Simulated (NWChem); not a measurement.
```
                  SMILES    formula  geometry optimised at
-  ---------------------  ---------  ---------------------
A  [NH2][Al]([NH2])[CH3]    CH7AlN2          PBE0/def2-SVP
B             C(C)(Br)=C     C3H5Br          PBE0/def2-SVP
C               FC=C(F)F      C2HF3          PBE0/def2-SVP
D         C=C[Si@H](F)Cl  C2H4ClFSi          PBE0/def2-SVP
```

### Question
Rank by dipole moment, lowest first, as NWChem gives it at B3LYP/pcseg-2. Flexible species stand in one conformer each, which need not be the lowest.

### Answer
A (0.55 D), C (1.24 D), B (1.67 D), D (2.26 D)
